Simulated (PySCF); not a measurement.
# C2N2No (No(NC)2): the cost of one run

Program: PySCF 2.14.0. Level of theory: PBE0, No Stuttgart RSC 1997 with ECP60, N def2-SVP, C def2-SVP; scalar-relativistic core potentials, no spin–orbit coupling. These are calculated values, not measurements.

6 further runs of the same task are left out: 2 for a known fault of the program, 4 that didn't finish.

## Step 1: The system as given

5 atoms, charge 0, spin multiplicity 1.

Bond lengths: No1–N2 2.226 Å, No1–N4 2.226 Å, N2–C3 1.182 Å, N4–C5 1.182 Å. Angles: N2–No1–N4 116.3°, No1–N2–C3 172.4°, No1–N4–C5 172.4°.

As a file:

```xyz
5
charge 0, multiplicity 1
No    1.02178   -0.05472    0.00000
N    -0.15119    0.00810    1.89120
C    -0.63514    0.03401    2.96877
N    -0.15119    0.00810   -1.89120
C    -0.63514    0.03401   -2.96877
```

Formal oxidation states: No +2. An earlier session relaxed this geometry at PBE0, No Stuttgart RSC 1997 with ECP60, N def2-SVP, C def2-SVP (singlet, point group C2v).

Its energy there is -1133.780565 Eh.

## Step 2: Multiplicity 3 at the relaxed geometry

Input file run.py (the lines that set the calculation):

```python
mol = gto.M(atom='''
No     1.02178    -0.05472     0.00000
N     -0.15119     0.00810     1.89120
C     -0.63514     0.03401     2.96877
N     -0.15119     0.00810    -1.89120
C     -0.63514     0.03401    -2.96877''',
    basis={'No': 'Stuttgart RSC 1997', 'N': 'def2-SVP', 'C': 'def2-SVP'},
    ecp={'No': 'Stuttgart RSC 1997'},
    charge=0, spin=2)
mf = dft.UKS(mol, xc='PBE0')
mf.grids.atom_grid = (50, 194)  # f atoms: unpruned, at least (60, 302)
mf = mf.density_fit()  # fitting sets: No AutoAux, N def2-universal-JKFIT, C def2-universal-JKFIT
mf.conv_tol = 1e-08; mf.max_cycle = 55
mf.kernel(dm0)  # dm0: free metal ions and neutral atoms
```

Launch:

```sh
OMP_NUM_THREADS=4 python run.py
```

**Question.** How long does this run take on 4 threads of Intel Xeon Platinum 8488C (Sapphire Rapids), shared host?

About 16 s.
